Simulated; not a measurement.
# 96-atom supercell of wurtzite GaAs, part 2 of 3

unnamed code, PAW. The steps go on from the part before.

## Step 3: HSE06 single point

The input, in.yaml:

```yaml
crystal:
  lattice:
    - [11.948687, 0.000000, 0.000000]
    - [-0.000002, 13.825585, 0.000000]
    - [0.000000, 0.000000, 13.158218]
  atoms:
    - { symbol: Ga, position: [0.000257, 0.166683, 0.000278] }
    - { symbol: Ga, position: [0.000257, 0.166683, 0.500278] }
    - { symbol: Ga, position: [0.333590, 0.166683, 0.000278] }
    - { symbol: Ga, position: [0.333590, 0.166683, 0.500278] }
    - { symbol: Ga, position: [0.166924, 0.416683, 0.000278] }
    - { symbol: Ga, position: [0.166924, 0.416683, 0.500278] }
    - { symbol: Ga, position: [0.000257, 0.666683, 0.000278] }
    - { symbol: Ga, position: [0.000257, 0.666683, 0.500278] }
    - { symbol: Ga, position: [0.666924, 0.166683, 0.000278] }
    - { symbol: Ga, position: [0.666924, 0.166683, 0.500278] }
    - { symbol: Ga, position: [0.500257, 0.416683, 0.000278] }
    - { symbol: Ga, position: [0.500257, 0.416683, 0.500278] }
    - { symbol: Ga, position: [0.333590, 0.666683, 0.000278] }
    - { symbol: Ga, position: [0.333590, 0.666683, 0.500278] }
    - { symbol: Ga, position: [0.166924, 0.916683, 0.000278] }
    - { symbol: Ga, position: [0.166924, 0.916683, 0.500278] }
    - { symbol: Ga, position: [0.833590, 0.416683, 0.000278] }
    - { symbol: Ga, position: [0.833590, 0.416683, 0.500278] }
    - { symbol: Ga, position: [0.666924, 0.666683, 0.000278] }
    - { symbol: Ga, position: [0.666924, 0.666683, 0.500278] }
    - { symbol: Ga, position: [0.500257, 0.916683, 0.000278] }
    - { symbol: Ga, position: [0.500257, 0.916683, 0.500278] }
    - { symbol: Ga, position: [0.833590, 0.916683, 0.000278] }
    - { symbol: Ga, position: [0.833590, 0.916683, 0.500278] }
    - { symbol: Ga, position: [0.166444, 0.083363, 0.250299] }
    - { symbol: Ga, position: [0.166444, 0.083363, 0.750299] }
    - { symbol: Ga, position: [0.999778, 0.333363, 0.250299] }
    - { symbol: Ga, position: [0.999778, 0.333363, 0.750299] }
    - { symbol: Ga, position: [0.499777, 0.083363, 0.250299] }
    - { symbol: Ga, position: [0.499778, 0.083363, 0.750299] }
    - { symbol: Ga, position: [0.333111, 0.333363, 0.250299] }
    - { symbol: Ga, position: [0.333111, 0.333363, 0.750299] }
    - { symbol: Ga, position: [0.166444, 0.583363, 0.250299] }
    - { symbol: Ga, position: [0.166444, 0.583363, 0.750299] }
    - { symbol: Ga, position: [0.999778, 0.833363, 0.250299] }
    - { symbol: Ga, position: [0.999777, 0.833363, 0.750299] }
    - { symbol: Ga, position: [0.833111, 0.083363, 0.250299] }
    - { symbol: Ga, position: [0.833111, 0.083363, 0.750299] }
    - { symbol: Ga, position: [0.666444, 0.333363, 0.250299] }
    - { symbol: Ga, position: [0.666444, 0.333363, 0.750299] }
    - { symbol: Ga, position: [0.499777, 0.583363, 0.250299] }
    - { symbol: Ga, position: [0.499778, 0.583363, 0.750299] }
    - { symbol: Ga, position: [0.333111, 0.833363, 0.250299] }
    - { symbol: Ga, position: [0.333111, 0.833363, 0.750299] }
    - { symbol: Ga, position: [0.833111, 0.583363, 0.250299] }
    - { symbol: Ga, position: [0.833111, 0.583363, 0.750299] }
    - { symbol: Ga, position: [0.666444, 0.833363, 0.250299] }
    - { symbol: Ga, position: [0.666444, 0.833363, 0.750299] }
    - { symbol: As, position: [0.000046, 0.166778, 0.187184] }
    - { symbol: As, position: [0.000046, 0.166778, 0.687184] }
    - { symbol: As, position: [0.333379, 0.166779, 0.187184] }
    - { symbol: As, position: [0.333379, 0.166779, 0.687184] }
    - { symbol: As, position: [0.166712, 0.416779, 0.187184] }
    - { symbol: As, position: [0.166712, 0.416779, 0.687184] }
    - { symbol: As, position: [0.000046, 0.666778, 0.187184] }
    - { symbol: As, position: [0.000046, 0.666778, 0.687184] }
    - { symbol: As, position: [0.666712, 0.166779, 0.187184] }
    - { symbol: As, position: [0.666712, 0.166779, 0.687184] }
    - { symbol: As, position: [0.500046, 0.416778, 0.187184] }
    - { symbol: As, position: [0.500046, 0.416778, 0.687184] }
    - { symbol: As, position: [0.333379, 0.666779, 0.187184] }
    - { symbol: As, position: [0.333379, 0.666779, 0.687184] }
    - { symbol: As, position: [0.166712, 0.916779, 0.187184] }
    - { symbol: As, position: [0.166712, 0.916779, 0.687184] }
    - { symbol: As, position: [0.833379, 0.416779, 0.187184] }
    - { symbol: As, position: [0.833379, 0.416779, 0.687184] }
    - { symbol: As, position: [0.666712, 0.666779, 0.187184] }
    - { symbol: As, position: [0.666712, 0.666779, 0.687184] }
    - { symbol: As, position: [0.500046, 0.916778, 0.187184] }
    - { symbol: As, position: [0.500046, 0.916778, 0.687184] }
    - { symbol: As, position: [0.833379, 0.916779, 0.187184] }
    - { symbol: As, position: [0.833379, 0.916779, 0.687184] }
    - { symbol: As, position: [0.166586, 0.083175, 0.437239] }
    - { symbol: As, position: [0.166586, 0.083175, 0.937239] }
    - { symbol: As, position: [0.999920, 0.333175, 0.437239] }
    - { symbol: As, position: [0.999920, 0.333175, 0.937239] }
    - { symbol: As, position: [0.499920, 0.083175, 0.437239] }
    - { symbol: As, position: [0.499920, 0.083175, 0.937239] }
    - { symbol: As, position: [0.333253, 0.333175, 0.437239] }
    - { symbol: As, position: [0.333253, 0.333175, 0.937239] }
    - { symbol: As, position: [0.166586, 0.583175, 0.437239] }
    - { symbol: As, position: [0.166586, 0.583175, 0.937239] }
    - { symbol: As, position: [0.999920, 0.833175, 0.437239] }
    - { symbol: As, position: [0.999920, 0.833175, 0.937239] }
    - { symbol: As, position: [0.833253, 0.083175, 0.437239] }
    - { symbol: As, position: [0.833253, 0.083175, 0.937239] }
    - { symbol: As, position: [0.666586, 0.333175, 0.437239] }
    - { symbol: As, position: [0.666586, 0.333175, 0.937239] }
    - { symbol: As, position: [0.499920, 0.583175, 0.437239] }
    - { symbol: As, position: [0.499920, 0.583175, 0.937239] }
    - { symbol: As, position: [0.333253, 0.833175, 0.437239] }
    - { symbol: As, position: [0.333253, 0.833175, 0.937239] }
    - { symbol: As, position: [0.833253, 0.583175, 0.437239] }
    - { symbol: As, position: [0.833253, 0.583175, 0.937239] }
    - { symbol: As, position: [0.666586, 0.833175, 0.437239] }
    - { symbol: As, position: [0.666586, 0.833175, 0.937239] }
kpoints:
  mp_grid: { grid: [1, 1, 1] }
hamiltonian:
  xc: hse06
scf:
  occupations: { method: fermi_dirac, width: 0.01 }
output:
  forces: true
  eigenvalues: true
  populations: true
  eigenstates: { kpoints: [[0, 0, 0]], e_range: [-6.0, 6.0], localisation: true }
```

Launch:

```
> dft run in.yaml --threads 11 --pin off --max-ram 112100MiB --runs-dir r --events-out ev --progress --plain --backend cuda --devices 0, --max-vram 75GiB
```

Standard output:

```text
Pseudopotentials: kind: paw
Functional definition: HSE06
  parameter a = 0.25
  parameter omega = 0.11/bohr
  exchange = pbe_x - a*pbe_x_sr(omega) + a*exact_x_sr(omega)
  correlation = pbe_c
Crystal: 96 atoms, lattice volume = 2173.706 Å³
Basis set: ecut = 420 eV, 42427 PW (Γ), exchange–correlation on 160×192×180 points (8 copies of the dense FFT grid, shifted against one another)
Bands: 807, of which v1, the nominal top of the filled ones, is band 672 counted from 1 (671 counted from 0)
Symmetry: 24 space group operations
Space group: P1 (ITA 1), of the structure as read, at distance tolerance 1.3e-4 Å
k-points: 1
Non-local potential: Ga, projectors of the file, l = 0: 2, l = 1: 2, l = 2: 3, l = 3: 1
Non-local potential: As, projectors of the file, l = 0: 2, l = 1: 2, l = 2: 3, l = 3: 1
PAW form: soft (Blöchl's): semilocal exchange-correlation on the pseudo side does not see the compensation charge
PAW frozen core: Ga, regenerated for the run's functional, and the local potential with it (the file was generated under x = pbe(κ = 0.804, μ = 0.2195149727645171), c = pbe(β = 0.06672455060314922))
PAW frozen core: As, regenerated for the run's functional, and the local potential with it (the file was generated under x = pbe(κ = 0.804, μ = 0.2195149727645171), c = pbe(β = 0.06672455060314922))
PAW one-centre angular grid: Ga, 590 points (default); XC on 64 Gauss nodes
PAW one-centre angular grid: As, 590 points (default); XC on 64 Gauss nodes
Initial density: superposition of atomic densities (neutral atoms: chi_scale 0, normalization atom), corrected by the library's trained network
Initial wavefunctions: pseudopotential atomic-orbital guess
Functional: x = pbe(κ = 0.804, μ = 0.2195149727645171), c = pbe(β = 0.06672455060314922), warm-up for x = pbe(κ = 0.804, μ = 0.2195149727645171) + 0.25 (exact − pbe) at short range (hse, ω = 0.20786987370883472 Å⁻¹), c = pbe(β = 0.06672455060314922); HSE06 as pw.x's `hse` composes it (authors' and Libxc's form: `xc: wpbeh`)
SCF iter   1: F=—  HF=-414705.936438 eV  |F-HF|=—  |Δ(HF+E_count)|=         —  Δρ=2.49e-3  dr2=1.08e-1  ethr=1.77e-3  ⟨swp⟩=11.0  Hψ=3110  notcnv=0
preconditioner: auto → none  [insulator: Δε(μ)=0.482 eV  Ē_g=14.493 eV  σ=0.010 eV  W_gap=1.00  n_scr=572 (ndim 8)  ℏωp=23.4 eV  f_vac=0.083  D(μ)=0.00/eV (n_scr^D=0)]
SCF iter   2: F=—  HF=-414705.935196 eV  |F-HF|=—  |Δ(HF+E_count)|=   1.24e-3  Δρ=1.03e-3  dr2=1.71e-2  ethr=8.06e-6  ⟨swp⟩=20.0  Hψ=2681  notcnv=4
SCF iter   3: F=—  HF=-414705.937625 eV  |F-HF|=—  |Δ(HF+E_count)|=   2.43e-3  Δρ=4.30e-4  dr2=2.82e-3  ethr=1.28e-6  ⟨swp⟩=6.0  Hψ=2135  notcnv=0  defer=14
iter 4 solved again at ethr=7.28e-9 eV; its pass at ethr=2.10e-7 eV (dr2=9.79e-5 eV) is discarded
SCF iter   4: F=—  HF=-414705.938048 eV  |F-HF|=—  |Δ(HF+E_count)|=   4.23e-4  Δρ=8.43e-5  dr2=9.85e-5  ethr=7.28e-9  ⟨swp⟩=6.0  Hψ=4220  notcnv=0  defer=12
SCF iter   5: F=-414705.938080 eV  HF=-414705.938074 eV  |F-HF|=6.14e-6  |Δ(HF+E_count)|=   2.60e-5  Δρ=2.95e-5  dr2=1.18e-5  ethr=7.28e-9  ⟨swp⟩=6.0  Hψ=2184  notcnv=0  defer=6
SCF 1 stopped early in 5 iterations: F = -414705.938080 eV  dr2 = 1.18e-5
Initial density: handed on by an earlier stage of this run
Initial wavefunctions: those handed on with the density
Functional: x = pbe(κ = 0.804, μ = 0.2195149727645171) + 0.25 (exact − pbe) at short range (hse, ω = 0.20786987370883472 Å⁻¹), c = pbe(β = 0.06672455060314922); HSE06 as pw.x's `hse` composes it (authors' and Libxc's form: `xc: wpbeh`)
Exchange kernel: α = 0.2500, screened, ω = 0.2079 Å⁻¹, Wigner–Seitz truncation, v(0) = 998.8064 eV·Å³, q-mesh 1×1×1, nearest image of the exchange supercell L = 11.95 Å, pair-density grid 60×72×60, without the augmentation charges, whose exchange is taken in its separable form (sized by the pseudopotential files, 80×96×90 at the most), smooth part of the exchange summed in real space on grids 54×6 [...]
Frozen-core exchange: fock
SCF iter   1: F=—  HF=-414791.733732 eV  |F-HF|=—  |Δ(HF+E_count)|=         —  Δρ=1.29e-2  dr2=1.39e0  ethr=8.77e-9  ⟨swp⟩=20.0  Hψ=5038  notcnv=1
preconditioner: auto → none  [insulator: Δε(μ)=1.328 eV  Ē_g=17.152 eV  σ=0.010 eV  W_gap=1.00  n_scr=572 (ndim 8)  ℏωp=23.4 eV  f_vac=0.080  D(μ)=0.00/eV (n_scr^D=0)]
SCF iter   2: F=—  HF=-414790.775698 eV  |F-HF|=—  |Δ(HF+E_count)|=   9.58e-1  Δρ=2.83e-3  dr2=1.11e-1  ethr=8.77e-9  ⟨swp⟩=5.0  Hψ=3953  notcnv=0
SCF iter   3: F=—  HF=-414791.216039 eV  |F-HF|=—  |Δ(HF+E_count)|=   4.40e-1  Δρ=3.15e-3  dr2=7.09e-2  ethr=8.77e-9  ⟨swp⟩=6.0  Hψ=3726  notcnv=0
SCF iter   4: F=—  HF=-414791.208922 eV  |F-HF|=—  |Δ(HF+E_count)|=   7.12e-3  Δρ=1.13e-3  dr2=1.18e-2  ethr=8.77e-9  ⟨swp⟩=4.0  Hψ=3093  notcnv=0
[... 1 line left out ...]
SCF iter   6: F=—  HF=-414791.219735 eV  |F-HF|=—  |Δ(HF+E_count)|=   1.01e-2  Δρ=2.28e-4  dr2=4.77e-4  ethr=7.06e-9  ⟨swp⟩=8.0  Hψ=2725  notcnv=0
SCF iter   7: F=-414791.219371 eV  HF=-414791.219379 eV  |F-HF|=8.35e-6  |Δ(HF+E_count)|=   3.56e-4  Δρ=1.79e-5  dr2=1.33e-5  ethr=7.06e-9  ⟨swp⟩=4.0  Hψ=2186  notcnv=0
SCF 2 stopped early in 7 iterations: F = -414791.219371 eV  dr2 = 1.33e-5
  Residual-converged pass: ⟨swp⟩=4.0  Hψ=2121  notcnv=0  max |occ|·‖R‖ = 6.6e-6 eV (tolerance 6.7e-6 eV)  dr2=1.32e-5  dr2_onsite=6.00e-6  max |Δocc| = 0.0e0
[... from here the SCF cycle lines were not kept, up to the last twenty ...]
hybrid outer 1: dexx = +5.201e-1 eV, tail = 2.21e-3 eV
SCF iter   1: F=—  HF=-414791.222319 eV  |F-HF|=—  |Δ(HF+E_count)|=         —  Δρ=6.68e-5  dr2=9.93e-5  ethr=8.23e-7  ⟨swp⟩=13.0  Hψ=1878  notcnv=0
preconditioner: auto → none  [insulator: Δε(μ)=1.424 eV  Ē_g=16.979 eV  σ=0.010 eV  W_gap=1.00  n_scr=572 (ndim 8)  ℏωp=23.4 eV  f_vac=0.080  D(μ)=0.00/eV (n_scr^D=0)]
SCF iter   2: F=—  HF=-414791.222341 eV  |F-HF|=—  |Δ(HF+E_count)|=   2.11e-5  Δρ=2.87e-5  dr2=1.70e-5  ethr=6.06e-9  ⟨swp⟩=4.0  Hψ=2686  notcnv=0
SCF iter   3: F=—  HF=-414791.222386 eV  |F-HF|=—  |Δ(HF+E_count)|=   4.54e-5  Δρ=1.22e-5  dr2=4.30e-6  ethr=7.18e-10  ⟨swp⟩=12.0  Hψ=2392  notcnv=0
SCF iter   4: F=—  HF=-414791.222385 eV  |F-HF|=—  |Δ(HF+E_count)|=   1.37e-6  Δρ=1.96e-6  dr2=1.94e-7  ethr=2.69e-10  ⟨swp⟩=3.0  Hψ=1792  notcnv=0
SCF iter   5: F=—  HF=-414791.222385 eV  |F-HF|=—  |Δ(HF+E_count)|=   5.00e-7  Δρ=9.99e-7  dr2=4.23e-8  ethr=7.38e-12  ⟨swp⟩=18.0  Hψ=2847  notcnv=0
SCF iter   6: F=-414791.222385 eV  HF=-414791.222385 eV  |F-HF|=2.97e-8  |Δ(HF+E_count)|=   1.90e-8  Δρ=4.36e-7  dr2=1.24e-8  ethr=5.80e-12 (applied; sched 1.90e-12)  ⟨swp⟩=3.0  Hψ=1521  notcnv=0
SCF 3 converged in 6 iterations: F = -414791.222385 eV  dr2 = 1.24e-8
  Residual-converged pass: ⟨swp⟩=3.0  Hψ=1493  notcnv=0  max |occ|·‖R‖ = 3.1e-6 eV (tolerance 3.1e-6 eV)  dr2=1.29e-8  dr2_onsite=3.86e-8  max |Δocc| = 0.0e0
hybrid outer 2: dexx = +5.586e-5 eV, tail = 1.15e-6 eV, Δε = 2.89e-3 eV (about 9.22e-5 eV left of the loop's levels), ΔF = 1.89e-3 eV/Å (tail 7.92e-4)
SCF iter   1: F=—  HF=-414791.222383 eV  |F-HF|=—  |Δ(HF+E_count)|=         —  Δρ=1.69e-6  dr2=7.73e-8  ethr=4.28e-10  ⟨swp⟩=20.0  Hψ=2091  notcnv=2
preconditioner: auto → none  [insulator: Δε(μ)=1.425 eV  Ē_g=16.978 eV  σ=0.010 eV  W_gap=1.00  n_scr=572 (ndim 8)  ℏωp=23.4 eV  f_vac=0.080  D(μ)=0.00/eV (n_scr^D=0)]
SCF iter   2: F=-414791.222383 eV  HF=-414791.222383 eV  |F-HF|=2.39e-8  |Δ(HF+E_count)|=   2.50e-8  Δρ=5.28e-7  dr2=1.23e-8  ethr=1.46e-11 (applied; sched 4.46e-12)  ⟨swp⟩=3.0  Hψ=2131  notcnv=0
SCF 4 converged in 2 iterations: F = -414791.222383 eV  dr2 = 1.23e-8
  Residual-converged pass: ⟨swp⟩=2.0  Hψ=1233  notcnv=0  max |occ|·‖R‖ = 3.3e-6 eV (tolerance 3.5e-6 eV)  dr2=1.23e-8  dr2_onsite=2.43e-8  max |Δocc| = 0.0e0
hybrid outer 3: dexx = +2.338e-8 eV, tail = 7.40e-8 eV, Δε = 9.18e-5 eV (about 3.84e-5 eV left of the loop's levels), ΔF = 2.72e-5 eV/Å (tail 1.31e-4)
NSCF: frozen V_eff on 1 k-points
hybrid SCF converged: 3 outer / 15 inner (+5 warm-up), last move |dexx| = 2.34e-8 eV, tail = 7.40e-8 eV
Stability not checked: this state was not tested for a lower state beside it, because the functional holds exact exchange (a hybrid, or Hartree-Fock), whose exchange loop this test does not read (fock_operator; see scf.lower_state_search)
Free energy (F): -414791.222383 eV
Harris-Foulkes:  -414791.222383 eV  (|F-HF|=2.39e-8)
Internal energy: -414791.222383 eV  (E = F + TS)
E sigma→0 (E₀):  -414791.222383 eV
Fermi energy:    8.579204 eV
--- Per-component energies (eV) ---
  E_band       = -18621.571633
  E_kinetic    = 10455.338225
  E_local      = -188684.424325  (includes V_loc(G=0)·N_el)
  E_nonlocal   = -11735.047179
  E_hartree    = 95280.401560
  E_xc         = -5725.735902
  E_vxc        = -5275.039301  (∫ρ·V_xc dr)
  E_exx        = -5250.183012  (= α·E_x^exact, valence–valence)
  E_paw        = -179835.473407  (= ΣΔE_a)
  E_vpaw       = -3442.805913  (= ΣTr[D̂ρ^β])
  E_aug_tail   = -0.005385  (compensation charges beyond the density's cutoff)
  E_ewald      = -129264.989045
  E_core_change = -31.103893  (= ΣΔE_core)
  E_smearing   = -0.000000  (= −TS)
  E_closure    = -0.000018  (closes the sum)
  Σ components = -414791.222383   (vs F -414791.222383, Δ=0.00e0)
--- Forces (eV/Å), atoms counted from 1 ---
  atom   1  Ga    -0.03737110     0.01898119     0.02799472
  atom   2  Ga    -0.03737110     0.01898119     0.02799472
  atom   3  Ga    -0.03737110     0.01898119     0.02799472
  atom   4  Ga    -0.03737110     0.01898119     0.02799472
  atom   5  Ga    -0.03737110     0.01898119     0.02799472
  atom   6  Ga    -0.03737110     0.01898119     0.02799472
  atom   7  Ga    -0.03737110     0.01898119     0.02799472
  atom   8  Ga    -0.03737110     0.01898119     0.02799472
  atom   9  Ga    -0.03737110     0.01898119     0.02799472
  atom  10  Ga    -0.03737110     0.01898119     0.02799472
  atom  11  Ga    -0.03737110     0.01898119     0.02799472
  atom  12  Ga    -0.03737110     0.01898119     0.02799472
  atom  13  Ga    -0.03737110     0.01898119     0.02799472
  atom  14  Ga    -0.03737110     0.01898119     0.02799472
  atom  15  Ga    -0.03737110     0.01898119     0.02799472
  atom  16  Ga    -0.03737110     0.01898119     0.02799472
  atom  17  Ga    -0.03737110     0.01898119     0.02799472
  atom  18  Ga    -0.03737110     0.01898119     0.02799472
  atom  19  Ga    -0.03737110     0.01898119     0.02799472
  atom  20  Ga    -0.03737110     0.01898119     0.02799472
  atom  21  Ga    -0.03737110     0.01898119     0.02799472
  atom  22  Ga    -0.03737110     0.01898119     0.02799472
  atom  23  Ga    -0.03737110     0.01898119     0.02799472
  atom  24  Ga    -0.03737110     0.01898119     0.02799472
  atom  25  Ga     0.02904845    -0.03152858     0.02564143
  atom  26  Ga     0.02904845    -0.03152858     0.02564143
  atom  27  Ga     0.02904845    -0.03152858     0.02564143
  atom  28  Ga     0.02904845    -0.03152858     0.02564143
  atom  29  Ga     0.02904845    -0.03152858     0.02564143
  atom  30  Ga     0.02904845    -0.03152858     0.02564143
  atom  31  Ga     0.02904845    -0.03152858     0.02564143
  atom  32  Ga     0.02904845    -0.03152858     0.02564143
  atom  33  Ga     0.02904845    -0.03152858     0.02564143
  atom  34  Ga     0.02904845    -0.03152858     0.02564143
  atom  35  Ga     0.02904845    -0.03152858     0.02564143
  atom  36  Ga     0.02904845    -0.03152858     0.02564143
  atom  37  Ga     0.02904845    -0.03152858     0.02564143
  atom  38  Ga     0.02904845    -0.03152858     0.02564143
  atom  39  Ga     0.02904845    -0.03152858     0.02564143
  atom  40  Ga     0.02904845    -0.03152858     0.02564143
  atom  41  Ga     0.02904845    -0.03152858     0.02564143
  atom  42  Ga     0.02904845    -0.03152858     0.02564143
  atom  43  Ga     0.02904845    -0.03152858     0.02564143
  atom  44  Ga     0.02904845    -0.03152858     0.02564143
  atom  45  Ga     0.02904845    -0.03152858     0.02564143
  atom  46  Ga     0.02904845    -0.03152858     0.02564143
  atom  47  Ga     0.02904845    -0.03152858     0.02564143
  atom  48  Ga     0.02904845    -0.03152858     0.02564143
  atom  49  As    -0.02832349     0.01520336    -0.02198479
  atom  50  As    -0.02832349     0.01520336    -0.02198479
  atom  51  As    -0.02832349     0.01520336    -0.02198479
  atom  52  As    -0.02832349     0.01520336    -0.02198479
  atom  53  As    -0.02832349     0.01520336    -0.02198479
  atom  54  As    -0.02832349     0.01520336    -0.02198479
  atom  55  As    -0.02832349     0.01520336    -0.02198479
  atom  56  As    -0.02832349     0.01520336    -0.02198479
  atom  57  As    -0.02832349     0.01520336    -0.02198479
  atom  58  As    -0.02832349     0.01520336    -0.02198479
  atom  59  As    -0.02832349     0.01520336    -0.02198479
  atom  60  As    -0.02832349     0.01520336    -0.02198479
  atom  61  As    -0.02832349     0.01520336    -0.02198479
  atom  62  As    -0.02832349     0.01520336    -0.02198479
  atom  63  As    -0.02832349     0.01520336    -0.02198479
  atom  64  As    -0.02832349     0.01520336    -0.02198479
  atom  65  As    -0.02832349     0.01520336    -0.02198479
  atom  66  As    -0.02832349     0.01520336    -0.02198479
  atom  67  As    -0.02832349     0.01520336    -0.02198479
  atom  68  As    -0.02832349     0.01520336    -0.02198479
  atom  69  As    -0.02832349     0.01520336    -0.02198479
  atom  70  As    -0.02832349     0.01520336    -0.02198479
  atom  71  As    -0.02832349     0.01520336    -0.02198479
  atom  72  As    -0.02832349     0.01520336    -0.02198479
  atom  73  As     0.03664731    -0.00265820    -0.03163315
  atom  74  As     0.03664731    -0.00265820    -0.03163315
  atom  75  As     0.03664731    -0.00265820    -0.03163315
  atom  76  As     0.03664731    -0.00265820    -0.03163315
  atom  77  As     0.03664731    -0.00265820    -0.03163315
  atom  78  As     0.03664731    -0.00265820    -0.03163315
  atom  79  As     0.03664731    -0.00265820    -0.03163315
  atom  80  As     0.03664731    -0.00265820    -0.03163315
  atom  81  As     0.03664731    -0.00265820    -0.03163315
  atom  82  As     0.03664731    -0.00265820    -0.03163315
  atom  83  As     0.03664731    -0.00265820    -0.03163315
  atom  84  As     0.03664731    -0.00265820    -0.03163315
  atom  85  As     0.03664731    -0.00265820    -0.03163315
  atom  86  As     0.03664731    -0.00265820    -0.03163315
  atom  87  As     0.03664731    -0.00265820    -0.03163315
  atom  88  As     0.03664731    -0.00265820    -0.03163315
  atom  89  As     0.03664731    -0.00265820    -0.03163315
  atom  90  As     0.03664731    -0.00265820    -0.03163315
  atom  91  As     0.03664731    -0.00265820    -0.03163315
  atom  92  As     0.03664731    -0.00265820    -0.03163315
  atom  93  As     0.03664731    -0.00265820    -0.03163315
  atom  94  As     0.03664731    -0.00265820    -0.03163315
  atom  95  As     0.03664731    -0.00265820    -0.03163315
  atom  96  As     0.03664731    -0.00265820    -0.03163315
  max |Σ_I F_I| component: 4.37e-4 eV/Å
--- Band table (eV) ---
  k-point 0: bands = [... 660 lower levels ..., "6.5790", "6.7553", "6.7553", "7.0585", "7.0603", "7.0875", "7.0914", "7.0929", "7.0929", "7.6753", "7.8361", "7.8666", "9.2914", "9.3475", "9.8473", "9.8494", "9.8690", "10.1344", "10.1377", "10.3264", "10.3264", "10.3900", "10.3900", "10.3921", ... 123 higher levels ...]
--- Löwdin populations: 96 sites ---
  site symbol       q [e]
     0     Ga     12.8860
     1     Ga     12.8860
[... 94 atoms left out ...]
  spilling = 0.001529 (of n_electrons = 1344.000000)
```

Run time: 90 s. Hardware: 1 × NVIDIA H100 80GB HBM3 with 11 threads of AMD EPYC 7R13, shared host; peak host memory 8.9 GiB.

Spacing of the frontier levels at the Γ point alone: 1.42 eV (7.867 to 9.291 eV).

The states next to the gap (eigenstates.tsv), from the top filled level:

| level (eV) | spin | filling | atoms sharing it | main element | its share | largest atom |
| --- | --- | --- | --- | --- | --- | --- |
| -0.19 | both | 2.00 | 78.0 | As | 0.74 | – |
| -0.03 | both | 2.00 | 75.3 | As | 0.76 | – |
| 0.00 | both | 2.00 | 75.3 | As | 0.76 | – |
| 1.42 | both | 0.00 | 94.3 | Ga | 0.57 | – |
| 1.48 | both | 0.00 | 94.7 | Ga | 0.56 | – |
| 1.98 | both | 0.00 | 91.7 | Ga | 0.54 | – |
| 1.98 | both | 0.00 | 91.7 | Ga | 0.55 | – |
| 2.00 | both | 0.00 | 95.7 | Ga | 0.53 | – |

Forces by HSE06 reach 0.05 eV/Å at most on these atoms (on Ga3).

(Part 2 of 3 ends here.)
